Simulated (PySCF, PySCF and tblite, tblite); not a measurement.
# C₈H₇F: a path driven as a shift of bonds, and NMR exchange

How fast is a shift of bonds in C₈H₇F (`F[C@@]12C=C[C@H]3C=C[C@@H]1[C@H]32`), and when do the exchanging lines merge?

Programs: PySCF 2.14.0 with density-fitted response routines of our own, and tblite 0.8.0. All values are computed, except where a source is named. Atoms count from 0 throughout.

## 1. The starting structure

16 atoms, charge 0, multiplicity 1; geometry from: force field or distance geometry start.

Bonds of the start (Å): C1–C2 1.45, C1–C7 1.50, C1–C8 1.52, C2–C3 1.32, C2–H9 1.11, C3–C4 1.50, C3–H10 1.10, C4–C5 1.51, C4–C8 1.48, C4–H11 1.08, C5–C6 1.31, C5–H12 1.12, C6–C7 1.45, C6–H13 1.10, C7–C8 1.48, C7–H14 1.11, C8–H15 1.06, F0–C1 1.40.

## 2. GFN2-xTB relaxation, start minimum

What the job is given:

```
{"job": {"xc": "GFN2-xTB", "basis": "xTB", "kind": "relax"}, "charge": 0, "multiplicity": 1}
F     -0.201000    -0.997700    -2.280000
C     -0.210800    -0.727900    -0.906800
C     -1.497400    -0.469200    -0.287800
C     -1.463000     0.476300     0.635700
C     -0.043900     0.943800     0.774900
C      0.515300     0.012600     1.822900
C      1.156500    -0.963300     1.230800
C      1.109600    -0.813300    -0.208000
C      0.548500     0.524600    -0.515400
H     -2.460600    -0.966700    -0.548300
H     -2.319500     0.826700     1.223500
H      0.044200     1.987200     1.046400
H      0.388800     0.170300     2.920300
H      1.656700    -1.778200     1.771500
H      1.970000    -1.195100    -0.797500
H      0.835000     1.146200    -1.325400
```

Command:

```
$ OMP_NUM_THREADS=1 python ens_run.py task.json out
```

The driver reads the study from task.json and runs its stages one after another.

The log of the run:

```text
step      E/eV     max force
  0    -689.61262    2.950
  1    -689.86157    1.457
  2    -689.93874    0.734
  3    -689.98890    0.616
  4    -690.03149    0.581
  5    -690.06863    0.509
  6    -690.10320    0.525
  7    -690.13784    0.603
  8    -690.16447    0.387
  9    -690.17958    0.334
 10    -690.18751    0.273
 11    -690.19401    0.191
 12    -690.19957    0.179
 13    -690.20435    0.161
 14    -690.20934    0.195
 15    -690.21504    0.192
 16    -690.22052    0.165
 17    -690.22467    0.124
 18    -690.22747    0.101
 19    -690.22972    0.096
 20    -690.23152    0.088
 21    -690.23260    0.059
 22    -690.23323    0.056
 23    -690.23373    0.054
 24    -690.23414    0.051
 25    -690.23443    0.044
 26    -690.23462    0.026
 27    -690.23475    0.028
 28    -690.23482    0.023
 29    -690.23486    0.015
 30    -690.23488    0.012
 31    -690.23489    0.011
 32    -690.23490    0.009
 33    -690.23490    0.009
 34    -690.23491    0.007
 35    -690.23492    0.007
 36    -690.23492    0.003
 37    -690.23492    0.003
```

The energy fell by 0.622 eV, and the atoms moved 0.16 Å (root mean square).

## 3. Relaxed scan, to the middle

What the job is given:

```
{"job": {"xc": "GFN2-xTB", "basis": "xTB", "coordinate": [["d", [1, 7], 1], ["d", [3, 5], -1]], "kind": "drive"}, "charge": 0, "multiplicity": 1}
F     -0.244932    -1.021180    -2.274291
C     -0.238123    -0.576336    -0.987255
C     -1.503051    -0.517670    -0.259367
C     -1.436359     0.427419     0.680757
C     -0.054528     1.035659     0.744855
C      0.496877     0.093991     1.792497
C      1.070853    -0.966351     1.222784
C      1.096855    -0.817995    -0.231926
C      0.616577     0.574901    -0.550696
H     -2.329210    -1.166293    -0.483445
H     -2.195027     0.658444     1.406466
H     -0.006425     2.096398     0.976449
H      0.314052     0.242957     2.841154
H      1.474151    -1.825723     1.727276
H      1.852421    -1.312443    -0.823617
H      1.114280     1.250483    -1.225093
```

The log of the run:

```text
point  coordinate     E/eV
  0     -0.548     -690.20014
  1     -0.383     -690.10802
  2     -0.194     -690.00576
  3      0.008     -689.98345
```

The highest point is number 3, 5.0 kcal/mol above the first.

## 4. Relaxed scan, from the middle, back

What the job is given:

```
{"job": {"xc": "GFN2-xTB", "basis": "xTB", "coordinate": [["d", [1, 7], 1], ["d", [3, 5], -1]], "kind": "drive"}, "charge": 0, "multiplicity": 1}
F     -0.232218    -1.026400    -2.273822
C     -0.324949    -0.466206    -1.051816
C     -1.461708    -0.517521    -0.259634
C     -1.265486     0.316437     0.840874
C     -0.005584     1.113983     0.681199
C      0.256207     0.061094     1.718783
C      1.047475    -0.952266     1.184619
C      1.204137    -0.750165    -0.178830
C      0.636403     0.579834    -0.585932
H     -2.271509    -1.208550    -0.394993
H     -2.038933     0.568385     1.542895
H      0.037867     2.167638     0.912492
H      0.095144     0.219338     2.769826
H      1.359067    -1.834165     1.713671
H      1.842406    -1.329125    -0.823052
H      1.146156     1.232127    -1.280311
```

The log of the run:

```text
point  coordinate     E/eV
  0     -0.085     -689.98021
  1     -0.187     -690.00346
  2     -0.285     -690.04772
  3     -0.379     -690.10583
  4     -0.464     -690.15857
  5     -0.545     -690.19944
  6     -0.625     -690.22545
  7     -0.702     -690.23461
```

## 5. Relaxed scan, from the middle, on

job is that of step 4.

The log of the run:

```text
point  coordinate     E/eV
  0      0.118     -690.01868
  1      0.216     -690.07575
  2      0.308     -690.14571
  3      0.394     -690.21530
  4      0.474     -690.27381
  5      0.553     -690.31875
  6      0.629     -690.34724
  7      0.703     -690.35784
```

## 6. Nudged elastic band, leg 1

What the job is given:

```
{"job": {"xc": "GFN2-xTB", "basis": "xTB", "kind": "neb"}, "charge": 0, "multiplicity": 1}
F     -0.234233    -1.015078    -2.280779
C     -0.233398    -0.573332    -0.992743
C     -1.501102    -0.520162    -0.269474
C     -1.440482     0.422819     0.673168
C     -0.060743     1.034913     0.744003
C      0.488417     0.091552     1.791321
C      1.067685    -0.965634     1.221028
C      1.099410    -0.813191    -0.233051
C      0.616520     0.579155    -0.550062
H     -2.324739    -1.170553    -0.497617
H     -2.202394     0.649438     1.396748
H     -0.016225     2.095240     0.978327
H      0.299810     0.236728     2.839495
H      1.470413    -1.825727     1.724679
H      1.858962    -1.303561    -0.822969
H      1.114600     1.257531    -1.221368
```

The log of the run:

```text
image   E - E0 / eV
  0       0.0000
  1       0.0242
  2       0.1666
  3       0.2572
  4       0.0124
  5      -0.1027
  6      -0.1233
```

Hardware: 1 thread of Intel Xeon Platinum 8259CL at 2.50GHz, shared host.

The highest point is number 3, 5.9 kcal/mol above the first.

## 7. Saddle search, leg 1

What the job is given:

```
{"job": {"xc": "GFN2-xTB", "basis": "xTB", "kind": "saddle"}, "charge": 0, "multiplicity": 1}
F     -0.218705    -0.910496    -2.559401
C     -0.312517    -0.359675    -1.332244
C     -1.463225    -0.404111    -0.547797
C     -1.281541     0.436222     0.541019
C     -0.014243     1.223019     0.405104
C      0.269971     0.178039     1.442180
C      1.045746    -0.836739     0.906866
C      1.196810    -0.638260    -0.464525
C      0.634949     0.697730    -0.862661
H     -2.271184    -1.097108    -0.686453
H     -2.051908     0.676925     1.250408
H      0.025790     2.276791     0.640751
H      0.098000     0.335918     2.491954
H      1.356979    -1.721702     1.430971
H      1.843207    -1.212618    -1.105033
H      1.141871     1.356065    -1.551139
```

The log of the run:

```text
step      E/eV     max force
  0    -689.97775   0.0417
  1    -689.97884   0.0022
lowest wavenumbers (cm-1): -446.7 235.2 329.9 365.4 405.5 495.4
```

Hardware: 1 thread of Intel Xeon Platinum 8259CL at 2.50GHz, shared host.

Point group C1; 1 imaginary mode, 447i cm⁻¹, carried by C3, C5, C1, C7. Steps downhill from it reached both ends.

## 8. DFT refinement, start: PBE0-D3(BJ)/def2-SVP

What the job is given:

```
{"job": {"xc": "PBE0", "basis": "def2-SVP", "kind": "refine"}, "charge": 0, "multiplicity": 1}
F     -0.244932    -1.021180    -2.274291
C     -0.238123    -0.576336    -0.987255
C     -1.503051    -0.517670    -0.259367
C     -1.436359     0.427419     0.680757
C     -0.054528     1.035659     0.744855
C      0.496877     0.093991     1.792497
C      1.070853    -0.966351     1.222784
C      1.096855    -0.817995    -0.231926
C      0.616577     0.574901    -0.550696
H     -2.329210    -1.166293    -0.483445
H     -2.195027     0.658444     1.406466
H     -0.006425     2.096398     0.976449
H      0.314052     0.242957     2.841154
H      1.474151    -1.825723     1.727276
H      1.852421    -1.312443    -0.823617
H      1.114280     1.250483    -1.225093
```

The log of the run:

```text
step      E/eV     max force
  0    -11104.30424   0.7326
  1    -11104.40043   0.2393
  2    -11104.40546   0.0722
  3    -11104.40580   0.0126
```

Run time: 1.7 min. Hardware: 1 thread of Intel Xeon Platinum 8259CL at 2.50GHz, shared host; peak memory 0.65 GiB.

Relaxing gained 0.102 eV and moved the atoms by 0.04 Å on average (rms).

**DFT refinement, saddle of leg 1: PBE0-D3(BJ)/def2-SVP**

What the job is given:

```
{"job": {"xc": "PBE0", "basis": "def2-SVP", "kind": "refine"}, "charge": 0, "multiplicity": 1}
F     -0.222346    -0.908524    -2.559233
C     -0.308730    -0.361065    -1.329694
C     -1.460216    -0.404844    -0.544632
C     -1.277414     0.436556     0.542597
C     -0.011979     1.227120     0.402587
C      0.266793     0.178964     1.439094
C      1.042011    -0.836674     0.905770
C      1.191811    -0.638600    -0.467059
C      0.636911     0.701181    -0.864351
H     -2.262884    -1.104527    -0.678790
H     -2.044174     0.673773     1.256945
H      0.027807     2.281277     0.637570
H      0.086161     0.330127     2.487956
H      1.345953    -1.723332     1.431299
H      1.844306    -1.208039    -1.105548
H      1.145990     1.356607    -1.554511
```

The log of the run:

```text
step      E/eV     max force
  0    -11103.72366   0.8553
  1    -11103.97433   0.5154
  2    -11104.02043   0.1994
  3    -11104.02482   0.1721
  4    -11104.02627   0.0183
  5    -11104.02628   0.0094
```

Run time: 2.8 min. Hardware: 1 thread of Intel Xeon Platinum 8259CL at 2.50GHz, shared host; peak memory 0.65 GiB.

Gain 0.303 eV; displacement 0.11 Å root mean square.

## 9. DFT refinement, end: PBE0-D3(BJ)/def2-SVP

What the job is given:

```
{"job": {"xc": "PBE0", "basis": "def2-SVP", "kind": "refine"}, "charge": 0, "multiplicity": 1}
F     -0.403197    -0.914957    -2.373032
C     -0.514616    -0.343542    -1.165291
C     -1.495345    -0.538924    -0.284079
C     -1.211860     0.236644     0.924908
C     -0.000423     1.084571     0.654122
C      0.119550     0.008769     1.695421
C      1.077128    -0.976318     1.192012
C      1.429145    -0.698349    -0.063526
C      0.625430     0.467650    -0.596491
H     -2.366838    -1.151425    -0.418097
H     -2.037618     0.587002     1.525612
H      0.059588     2.140649     0.858571
H      0.078888     0.219845     2.753425
H      1.431738    -1.799947     1.785367
H      2.079152    -1.274241    -0.697479
H      1.131779     1.132711    -1.290737
```

The log of the run:

```text
step      E/eV     max force
  0    -11104.41031   1.0561
  1    -11104.50577   0.2785
  2    -11104.51025   0.0873
  3    -11104.51054   0.0124
```

It took 2.1 min on 1 thread of Intel Xeon Platinum 8259CL at 2.50GHz, shared host; peak memory 0.65 GiB.

Relaxing gained 0.100 eV and moved the atoms by 0.04 Å on average (rms).

## 10. Shieldings, start: revPBE/pcSseg-1

What the job is given:

```
{"job": {"kind": "nmr", "xc": "revPBE", "basis": "pcSseg-1", "pop": false}, "charge": 0, "multiplicity": 1}
F     -0.225867    -0.986948    -2.284682
C     -0.242175    -0.575083    -0.996966
C     -1.532253    -0.497137    -0.298823
C     -1.470115     0.446254     0.656208
C     -0.066191     1.023401     0.759546
C      0.542551     0.110858     1.816166
C      1.113313    -0.961652     1.241237
C      1.094956    -0.834157    -0.225799
C      0.610679     0.554473    -0.546868
H     -2.365470    -1.172333    -0.497805
H     -2.247038     0.649223     1.396774
H     -0.014880     2.100173     0.976974
H      0.366254     0.244956     2.885406
H      1.498106    -1.835304     1.769999
H      1.848130    -1.317753    -0.853303
H      1.118410     1.227289    -1.241518
```

The log of the run:

```text
coarse grid: 14120 points
cycle   1  E = -408.4966883856  dE =  1.365e+00  |g| = 6.224e-01  |ddm| = 3.887e+00
cycle   2  E = -408.3925875395  dE =  1.041e-01  |g| = 9.542e-01  |ddm| = 1.478e+00
cycle   3  E = -408.5814885292  dE = -1.889e-01  |g| = 1.156e-01  |ddm| = 9.554e-01
cycle   4  E = -408.5832527143  dE = -1.764e-03  |g| = 7.775e-02  |ddm| = 1.810e-01
cycle   5  E = -408.5847509371  dE = -1.498e-03  |g| = 2.247e-02  |ddm| = 8.917e-02
cycle   6  E = -408.5848659746  dE = -1.150e-04  |g| = 8.832e-03  |ddm| = 2.779e-02
cycle   7  E = -408.5848837731  dE = -1.780e-05  |g| = 3.364e-03  |ddm| = 1.127e-02
cycle   8  E = -408.5848866017  dE = -2.829e-06  |g| = 7.154e-04  |ddm| = 3.434e-03
final grid: 138872 points
cycle   9  E = -408.6572813210  dE = -6.806e-05  |g| = 1.218e-02  |ddm| = 7.113e-02
cycle  10  E = -408.6572117961  dE =  6.952e-05  |g| = 2.126e-02  |ddm| = 3.933e-02
cycle  11  E = -408.6573190973  dE = -1.073e-04  |g| = 2.911e-03  |ddm| = 2.636e-02
cycle  12  E = -408.6573205828  dE = -1.486e-06  |g| = 6.717e-04  |ddm| = 3.194e-03
cycle  13  E = -408.6573206590  dE = -7.617e-08  |g| = 3.391e-04  |ddm| = 8.682e-04
cycle  14  E = -408.6573206871  dE = -2.814e-08  |g| = 7.374e-05  |ddm| = 3.607e-04
cycle  15  E = -408.6573206878  dE = -6.270e-10  |g| = 5.532e-05  |ddm| = 1.144e-04
cycle  16  E = -408.6573206886  dE = -8.099e-10  |g| = 8.335e-06  |ddm| = 5.456e-05
converged SCF energy = -408.6573206886

GIAO shielding tensors (ppm)
atom      isotropic    diamagn.    paramagn.     s11        s22        s33       span
  0 F      357.416     471.304    -113.887    339.565    343.655    389.029     49.464
  1 C       74.056     244.294    -170.238     38.374     53.118    130.676     92.302
  2 C       57.849     250.718    -192.869    -18.563     54.122    137.987    156.550
  3 C       49.619     253.001    -203.382    -35.748     28.796    155.807    191.555
  4 C      120.934     245.665    -124.731    105.903    122.139    134.760     28.856
  5 C       47.295     253.140    -205.845    -39.986     36.377    145.494    185.481
  6 C       51.429     248.039    -196.610    -36.725     48.717    142.295    179.020
  7 C      129.287     250.481    -121.193     96.402    124.172    167.287     70.885
  8 C      124.377     247.618    -123.240     85.070    116.202    171.860     86.791
  9 H       25.922      29.697      -3.775     23.668     25.785     28.313      4.645
 10 H       25.848      30.640      -4.792     22.702     26.125     28.716      6.014
 11 H       28.058      30.823      -2.766     23.979     25.111     35.082     11.102
 12 H       25.666      30.444      -4.778     22.933     26.056     28.009      5.076
 13 H       25.824      29.363      -3.538     23.437     25.873     28.162      4.724
 14 H       28.363      30.707      -2.344     23.008     27.391     34.688     11.681
 15 H       28.274      31.374      -3.100     23.198     26.984     34.638     11.440
```

Wall time 96 s (1 thread of Intel Xeon Platinum 8259CL at 2.50GHz, shared host); peak memory 0.72 GiB.

This run: HOMO -5.60 eV, LUMO -1.11 eV; dipole 1.41 D.

## 11. Shieldings, saddle of leg 1: revPBE/pcSseg-1

What the job is given:

```
{"job": {"kind": "nmr", "xc": "revPBE", "basis": "pcSseg-1", "pop": false}, "charge": 0, "multiplicity": 1}
F     -0.267210    -0.848270    -2.610870
C     -0.400770    -0.298031    -1.409718
C     -1.539804    -0.371499    -0.614383
C     -1.379646     0.479086     0.468613
C     -0.045996     1.158829     0.432835
C      0.398845     0.212129     1.506370
C      1.145890    -0.819652     0.961711
C      1.307407    -0.638712    -0.410354
C      0.625140     0.617440    -0.861310
H     -2.367141    -1.061178    -0.779845
H     -2.112431     0.650401     1.256418
H      0.003377     2.240453     0.620705
H      0.149191     0.345695     2.558808
H      1.480706    -1.701647     1.510079
H      1.866677    -1.280702    -1.090613
H      1.135766     1.315659    -1.538445
```

The log of the run:

```text
coarse grid: 14120 points
cycle   1  E = -408.4817794800  dE =  1.353e+00  |g| = 6.339e-01  |ddm| = 3.852e+00
cycle   2  E = -408.2839798638  dE =  1.978e-01  |g| = 1.106e+00  |ddm| = 1.555e+00
cycle   3  E = -408.5474280758  dE = -2.634e-01  |g| = 3.161e-01  |ddm| = 1.279e+00
cycle   4  E = -408.5754932964  dE = -2.807e-02  |g| = 7.466e-02  |ddm| = 4.556e-01
cycle   5  E = -408.5768531239  dE = -1.360e-03  |g| = 2.727e-02  |ddm| = 1.059e-01
cycle   6  E = -408.5770238139  dE = -1.707e-04  |g| = 9.667e-03  |ddm| = 3.302e-02
cycle   7  E = -408.5770451055  dE = -2.129e-05  |g| = 2.125e-03  |ddm| = 1.250e-02
cycle   8  E = -408.5770461211  dE = -1.016e-06  |g| = 6.919e-04  |ddm| = 2.744e-03
final grid: 138872 points
cycle   9  E = -408.6499559788  dE = -6.135e-05  |g| = 1.302e-02  |ddm| = 7.825e-02
cycle  10  E = -408.6498756464  dE =  8.033e-05  |g| = 2.264e-02  |ddm| = 3.703e-02
cycle  11  E = -408.6499976525  dE = -1.220e-04  |g| = 3.737e-03  |ddm| = 2.538e-02
cycle  12  E = -408.6500003278  dE = -2.675e-06  |g| = 1.168e-03  |ddm| = 4.842e-03
cycle  13  E = -408.6500006809  dE = -3.531e-07  |g| = 4.633e-04  |ddm| = 1.751e-03
cycle  14  E = -408.6500007346  dE = -5.368e-08  |g| = 5.020e-05  |ddm| = 5.066e-04
cycle  15  E = -408.6500007350  dE = -3.897e-10  |g| = 2.889e-05  |ddm| = 1.044e-04
converged SCF energy = -408.6500007350

GIAO shielding tensors (ppm)
atom      isotropic    diamagn.    paramagn.     s11        s22        s33       span
  0 F      326.191     471.850    -145.659    283.714    314.927    379.933     96.218
  1 C       31.585     250.120    -218.535    -21.097     26.190     89.661    110.758
  2 C       79.332     249.985    -170.653     38.350     49.409    150.238    111.888
  3 C       97.995     252.582    -154.587     44.596     90.458    158.930    114.334
  4 C      125.534     245.847    -120.313    112.916    125.939    137.748     24.832
  5 C       90.370     252.510    -162.139     34.047     88.923    148.141    114.094
  6 C       59.541     246.702    -187.160     -9.326     39.142    148.808    158.135
  7 C       88.478     251.934    -163.456     28.459     79.509    157.467    129.007
  8 C      126.557     247.198    -120.641    113.849    127.078    138.745     24.896
  9 H       26.420      29.521      -3.101     22.503     26.143     30.613      8.111
 10 H       26.928      31.073      -4.146     20.612     27.598     32.573     11.961
 11 H       28.796      31.019      -2.223     23.021     24.566     38.801     15.781
 12 H       26.628      31.244      -4.615     20.935     27.070     31.879     10.945
 13 H       26.066      29.527      -3.461     22.317     25.987     29.894      7.577
 14 H       27.018      30.895      -3.877     20.944     28.126     31.984     11.040
 15 H       28.532      30.793      -2.261     23.488     24.776     37.331     13.843
```

Run time: 87 s. Hardware: 1 thread of Intel Xeon Platinum 8259CL at 2.50GHz, shared host; peak memory 0.72 GiB.

This run: HOMO -4.65 eV, LUMO -1.03 eV; dipole 1.10 D.

[end of part 1 of 2]
